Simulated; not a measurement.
# O₂ on a two-dimensional sheet of AlP of the honeycomb type: a line through a two-coordinate scan

How does the energy of O₂ on a two-dimensional sheet of AlP of the honeycomb type (8 atoms of substrate and one adsorbate in a 2 × 2 cell) vary with height of the O2 axis above the plane of Al1, at distance O9-O10 = 1.130 Å?

Program: an electronic-structure code. Level of theory: DFT PBE+D3(BJ), scalar-relativistic, plane waves, PAW. These are calculated values, not measurements.

3 further runs of the same task are left out: 3 set aside as unsound or not needed. Runs told in other sessions of the task aren't counted.

**1. The starting structure**

Symmetry: Cm, No. 8, monoclinic system. Conventional cell: a = 13.601 Å, b = 7.853 Å, c = 18.009 Å, α = 90.00°, β = 90.00°, γ = 90.00°. Al (site symmetry m) has 2 O at 1.55 Å and 3 P at 2.27 Å in its first shell of neighbours. Al (site symmetry 1) is surrounded by 3 P at 2.27 Å. Al (site symmetry m) is surrounded by 3 P at 2.27 Å. P (site symmetry 1) is surrounded by 3 Al at 2.27 Å and 1 O at 2.31 Å. P (site symmetry m) has 3 Al at 2.27 Å in its first shell of neighbours. O (site symmetry 1) is surrounded by 1 O at 1.13 Å and 1 Al at 1.55 Å.

Coordinates:

```
Al P O
1.0
     7.85261    0.00000    0.00000
    -3.92631    6.80056    0.00000
     0.00000    0.00000   18.00875
Al P O
4 4 2
Cartesian
  0.0000 2.2669 4.0088
  -1.9632 5.6671 4.0088
  3.9263 2.2669 4.0088
  1.9632 5.6671 4.0088
  1.9632 1.1334 4.0000
  0.0000 4.5337 4.0000
  5.8895 1.1334 4.0000
  3.9263 4.5337 4.0000
  -0.5650 2.2669 5.4488
  0.5650 2.2669 5.4488
```

This is the geometry of the first run shown, built on a cell relaxed beforehand with the same method.

**2. The scan**

Atoms count from 1 in the order of the input.

O2 lies flat over one site of a rigid substrate while its bond length and height are varied.

First coordinate, distance O9-O10: 8 values from 1.130 to 3.130 Å. Second coordinate, height of the O2 axis above the plane of Al1: 8 values from 0.80 to 3.60 Å.

Nothing else is relaxed. Points are written as (first, second).

**3. The run at (1.130 Å, 1.44 Å)**

A dipole layer in the vacuum cancels the field that periodic copies would set up if the slab's two faces differ.

The input, input.yaml:

```yaml
crystal:
  lattice:
    - [7.8526112915, -1.0e-10, 0.0]
    - [-3.9263056457, 6.8005608646, 0.0]
    - [0.0, 0.0, 18.0087508995]
  atoms:
    - { symbol: Al, position: [0.1666666667, 0.3333333333, 0.2226001638] }
    - { symbol: Al, position: [0.1666666667, 0.8333333333, 0.2226001638] }
    - { symbol: Al, position: [0.6666666667, 0.3333333333, 0.2226001638] }
    - { symbol: Al, position: [0.6666666667, 0.8333333333, 0.2226001638] }
    - { symbol: P, position: [0.3333333333, 0.1666666667, 0.2221142389] }
    - { symbol: P, position: [0.3333333333, 0.6666666667, 0.2221142389] }
    - { symbol: P, position: [0.8333333333, 0.1666666667, 0.2221142389] }
    - { symbol: P, position: [0.8333333333, 0.6666666667, 0.2221142389] }
    - { symbol: O, position: [0.0947160786, 0.3333333333, 0.3025612898], spin: 1.0 }
    - { symbol: O, position: [0.2386172547, 0.3333333333, 0.3025612898], spin: 1.0 }
basis:
  ecutwfc: 420
kpoints:
  mp_grid: { grid: [6, 6, 1] }
hamiltonian:
  xc: pbe
  pseudopotentials: { kind: paw, paw: { folder: soft_1 } }
  dispersion: d3bj
scf:
  occupations: { method: gaussian, width: 0.05 }
output:
  forces: true
  eigenvalues: true
  populations: true
magnetization:
  spin_polarized: true
efield:
  axis: 3
  dipole_correction: true
  ramp_width: 0.04
```

Started as:

```console
$ dft run input.yaml --threads 1 --pin off --max-ram 3072MiB --backend cpu --events-out ev --progress --plain --runs-dir out
```

What it wrote, shortened:

```text
Warning: RAYON_NUM_THREADS=1 ignored (pool sized by the plan → 1); use --threads N
[...]
Pseudopotentials: kind: paw
Pseudopotential: Al, paw, valence charge 3, recommended cutoff 420 eV (normal), <dir>
Pseudopotential: P, paw, valence charge 5, recommended cutoff 420 eV (normal), <dir>
Pseudopotential: O, paw, valence charge 6, recommended cutoff 420 eV (normal), <dir>
Functional definition: PBE
[...]
Crystal: 10 atoms, lattice volume = 961.706 Å³
Basis set: ecut = 420 eV, 18739 PW (Γ), exchange–correlation on 108×108×250 points (8 copies of the dense FFT grid, shifted against one another)
Bands: 33, of which v1, the nominal top of the filled ones, is band 22 counted from 1 (21 counted from 0)
Symmetry: 2 space group operations
k-points: 13 of 36 (time reversal used)
[...]
Starting moments: Σ|m| = 2 μB on 2 of 10 sites
[...]
WARN: the starting moments were not kept: the SCF closed with an absolute magnetisation of 9.9e-6 μB, where they sum to 2 μB in size (2 sites). That is at most 0.1 of that sum. Measured as dr2_m measures the in/out step, that magnetisation stands 4.6e-12 eV from none, at or under the [...]
  atom   1  Al     0.00000000     1.41395100   -15.85562882
  atom   2  Al     0.56141829    -0.15040640    -0.21518157
  atom   3  Al     0.00000000     0.14763270     0.19456166
  atom   4  Al    -0.56141829    -0.15040640    -0.21518157
  atom   5  P      0.78159936    -1.43478749    -1.23312607
  atom   6  P      0.00000000     1.20804388    -0.88358457
  atom   7  P     -0.78159936    -1.43478748    -1.23312607
  atom   8  P     -0.00000000    -0.10007462     0.04212443
[...]
--- Band table (eV; the first three rows and the last of 26) ---
[...]
--- Löwdin populations: 10 sites ---
  site symbol       q [e]    m [muB]
     0     Al      2.1483    -0.0000
     1     Al      2.4655    -0.0000
     2     Al      2.4531    -0.0000
     3     Al      2.4655    -0.0000
     4      P      5.3090     0.0000
     5      P      5.4379     0.0000
     6      P      5.3090     0.0000
     7      P      5.4570     0.0000
     8      O      6.2043    -0.0000
     9      O      6.2043    -0.0000
  spilling = 0.012408 (of n_electrons = 44.000000)
```

Run time: 2.6 min. Hardware: 1 thread of Arm Neoverse V2, shared host; peak memory 1.2 GiB.

This gives gap on the mesh 0.32 eV (a mesh can miss band crossings, so it may be none); dipole along +c -0.034 e·Å per cell.

**4. Point (1.130 Å, 1.76 Å)**

Edit input.yaml of step 3 so:

```diff
@@ -14,4 +14,4 @@
     - { symbol: P, position: [0.8333333333, 0.6666666667, 0.2221142389] }
-    - { symbol: O, position: [0.0947160786, 0.3333333333, 0.3025612898], spin: 1.0 }
-    - { symbol: O, position: [0.2386172547, 0.3333333333, 0.3025612898], spin: 1.0 }
+    - { symbol: O, position: [0.0947160786, 0.3333333333, 0.3203304289], spin: 1.0 }
+    - { symbol: O, position: [0.2386172547, 0.3333333333, 0.3203304289], spin: 1.0 }
 basis:
```

Started as:

```console
$ dft run input.yaml --threads 1 --pin off --max-ram 3072MiB --backend cpu --events-out ev --progress --plain --runs-dir out
```

What it wrote, shortened:

```text
[...]
this state was not tested for a lower state beside it, because the mixer in use, unlike msr1, does not test its closes by its own steps (another_mixer; see scf.mixing.algorithm and scf.lower_state_search)
SCF converged after 25 iterations
Magnetization: 0.0000 μB (22.0000 up, 22.0000 down)
Absolute magnetization: 0.8038 μB (∫|ρ↑−ρ↓|, with the PAW one-centre terms)
[...]
--- Löwdin populations: 10 sites ---
  site symbol       q [e]    m [muB]
     0     Al      2.2637     0.0081
     1     Al      2.4563    -0.0013
     2     Al      2.4390    -0.0016
     3     Al      2.4563    -0.0013
     4      P      5.3700    -0.0855
     5      P      5.4552    -0.0363
     6      P      5.3700    -0.0855
     7      P      5.4631    -0.0080
     8      O      6.1023     0.1067
     9      O      6.1023     0.1067
  spilling = 0.011859 (of n_electrons = 44.000000)
```

Run time: 2.8 min. Hardware: 1 thread of Arm Neoverse V2, shared host; peak memory 1.2 GiB.

This gives gap on the mesh 0.26 eV (a mesh can miss band crossings, so it may be none); dipole along +c -0.046 e·Å per cell.

**5. Grid point (1.130 Å, 2.08 Å)**

Edit input.yaml of step 4 so:

```diff
@@ -14,4 +14,4 @@
     - { symbol: P, position: [0.8333333333, 0.6666666667, 0.2221142389] }
-    - { symbol: O, position: [0.0947160786, 0.3333333333, 0.3203304289], spin: 1.0 }
-    - { symbol: O, position: [0.2386172547, 0.3333333333, 0.3203304289], spin: 1.0 }
+    - { symbol: O, position: [0.0947160786, 0.3333333333, 0.338099568], spin: 1.0 }
+    - { symbol: O, position: [0.2386172547, 0.3333333333, 0.338099568], spin: 1.0 }
 basis:
@@ -30,2 +30,6 @@
   populations: true
+  write_density: true
+  write_potential: true
+  elf: true
+  volumetric_format: npy
 magnetization:
```

Started as:

```console
$ dft run input.yaml --threads 1 --pin off --max-ram 3072MiB --backend cpu --events-out ev --progress --plain --runs-dir out
```

What it wrote, shortened:

```text
[...]
WARN: The output density's exchange-correlation potential varies sharply where the density is thin. Do not read a vacuum level from v_tot or v_xc, or from such a field of the output density. On a cell that repeats whose density bears no net charge and no dipole along the vacuum's axis use [...]
this state was not tested for a lower state beside it, because the mixer in use, unlike msr1, does not test its closes by its own steps (another_mixer; see scf.mixing.algorithm and scf.lower_state_search)
SCF converged after 16 iterations
[...]
  atom   7  P     -0.36548367    -0.37388705    -0.60683574
  atom   8  P     -0.00000000    -0.02975405     0.03999472
[...]
--- Band table (eV; the first three rows and the last of 26) ---
[...]
--- Löwdin populations: 10 sites ---
  site symbol       q [e]    m [muB]
     0     Al      2.3645    -0.0084
     1     Al      2.4518     0.0183
     2     Al      2.4476     0.0217
     3     Al      2.4518     0.0183
     4      P      5.4378     0.1157
     5      P      5.4849     0.0240
     6      P      5.4378     0.1157
     7      P      5.4772     0.0147
     8      O      5.9821     0.8306
     9      O      5.9821     0.8306
  spilling = 0.010963 (of n_electrons = 44.000000)
```

It took 2.9 min on 1 thread of Arm Neoverse V2, shared host; peak memory 1.2 GiB.

Read from this run: gap on the mesh 0.30 eV (a mesh can miss band crossings, so it may be none); dipole along +c 0.058 e·Å per cell.

Site by site:

```tsv
atom	moment in the atom's sphere (μB)	Löwdin electrons
Al1	0.00	2.36
Al2	0.00	2.45
Al3	0.00	2.45
Al4	0.00	2.45
P5	0.05	5.44
P6	0.01	5.48
P7	0.05	5.44
P8	0.01	5.48
O9	0.42	5.98
O10	0.42	5.98
```

The Löwdin counts miss 0.48 of the 44 electrons, which the atomic orbitals do not span, so they are no charges.

Axes a, b and c in the maps are those of this run's conventional cell (a, b, c = 13.601, 7.853, 18.009 Å).

Density in a lattice plane of the grid's cell (edges 13.60 and 7.85 Å, at 0.222 of the third edge), which holds Al and P.

Ten even steps from ' ' (0.03 e/Å³) to '@' (0.75 e/Å³):
```
  ..--==::::--##@@@@--    ..--==::::--##@@@@--  
--##@@@@--    ..--==::::--##@@@@--    ..--==::::
##@@  ##--      ....  ::##@@  ##--      ....  ::
--##@@@@--    ..--==::::--##@@@@--    ..--==::::
  ..--==::::--##@@@@--    ..--==::::--##@@@@--  
    ....  ::##@@  ##--      ....  ::##@@  ##--  
  ..--==::::--##@@@@--    ..--==::::--##@@@@--  
--##@@@@--    ..--==::::--##@@@@--    ..--==::::
##@@  ##--      ....  ::##@@  ##--      ....  ::
--##@@@@--    ..--==::::--##@@@@--    ..--==::::
  ..--==::::--##@@@@--    ..--==::::--##@@@@--  
    ....  ::##@@  ##--      ....  ::##@@  ##--  
```
Columns run along the first of these edges and rows up along the second, over one cell in 24 and 12 even steps from the bottom left corner. Atoms in the plane (fractional): Al at (0.17, 1.00), Al at (0.67, 0.50), Al at (0.42, 0.25), Al at (0.92, 0.75), Al at (0.17, 0.50), Al at (0.67, 0.00), Al at (0.42, 0.75), Al at (0.92, 0.25), P at (0.08, 0.75), P at (0.58, 0.25), P at (0.33, 1.00), P at (0.83, 0.50), P at (0.08, 0.25), P at (0.58, 0.75), P at (0.33, 0.50), P at (0.83, 1.00).

ELF in the same plane.

Ten even steps from ' ' (0.01) to '@' (0.94):
```
..==%%@@----%%####@@%%::..==%%@@----%%####@@%%::
%%####@@%%::..==%%@@==--%%####@@%%::..==%%@@==--
@@##  ==**..    ::  **==@@##  ==**..    ::  **==
%%####@@%%::..==%%@@==--%%####@@%%::..==%%@@==--
..==%%@@----%%####@@%%::..==%%@@----%%####@@%%::
    ::  ++==@@**  ==**..    --  ====@@**  --**..
..==%%@@----%%####@@%%::..==%%@@----%%####@@%%::
%%####@@%%::..==%%@@==--%%####@@%%::..==%%@@==--
@@##  ==**..    ::  **==@@##  ==**..    ::  **==
%%####@@%%::..==%%@@==--%%####@@%%::..==%%@@==--
..==%%@@----%%####@@%%::..==%%@@----%%####@@%%::
    --  ====@@**  --**..    ::  ++==@@**  ==**..
```
Columns run along the first of these edges and rows up along the second, over one cell in 24 and 12 even steps from the bottom left corner. Atoms in the plane (fractional): Al at (0.17, 1.00), Al at (0.67, 0.50), Al at (0.42, 0.25), Al at (0.92, 0.75), Al at (0.17, 0.50), Al at (0.67, 0.00), Al at (0.42, 0.75), Al at (0.92, 0.25), P at (0.08, 0.75), P at (0.58, 0.25), P at (0.33, 1.00), P at (0.83, 0.50), P at (0.08, 0.25), P at (0.58, 0.75), P at (0.33, 0.50), P at (0.83, 1.00).

Both are smooth fields of the valence electrons: close to the nuclei they are not physical.

Spin density (up less down) in a lattice plane of the grid's cell (edges 13.60 and 7.85 Å, at 0.222 of the third edge), which holds Al and P.

Values in e/Å³, 6 rows by 12 columns:
```
0.00 0.02 0.00 0.00 0.00 0.00 0.00 0.00 0.00 0.00 0.00 0.00
0.00 0.00 0.00 0.00 0.00 0.00 0.00 0.02 0.00 0.00 0.00 0.00
0.00 0.00 0.00 0.00 0.00 0.00 0.00 0.00 0.00 0.00 0.00 0.00
0.00 0.00 0.00 0.00 0.00 0.00 0.00 0.02 0.00 0.00 0.00 0.00
0.00 0.02 0.00 0.00 0.00 0.00 0.00 0.00 0.00 0.00 0.00 0.00
0.00 0.00 0.00 0.00 0.00 0.00 0.00 0.00 0.00 0.00 0.00 0.00
```
Columns run along the first of these edges and rows up along the second, over one cell in 12 and 6 even steps from the bottom left corner. Atoms in the plane (fractional): Al at (0.17, 1.00), Al at (0.67, 0.50), Al at (0.42, 0.25), Al at (0.92, 0.75), Al at (0.17, 0.50), Al at (0.67, 0.00), Al at (0.42, 0.75), Al at (0.92, 0.25), P at (0.08, 0.75), P at (0.58, 0.25), P at (0.33, 1.00), P at (0.83, 0.50), P at (0.08, 0.25), P at (0.58, 0.75), P at (0.33, 0.50), P at (0.83, 1.00).

The highest ELF values outside the cores: 0.94 on the Al–P line, 1.1 Å from Al; 0.90 beside O, off the lines to its neighbours, 0.6 Å from O.

(Part 1 of 3 ends here.)
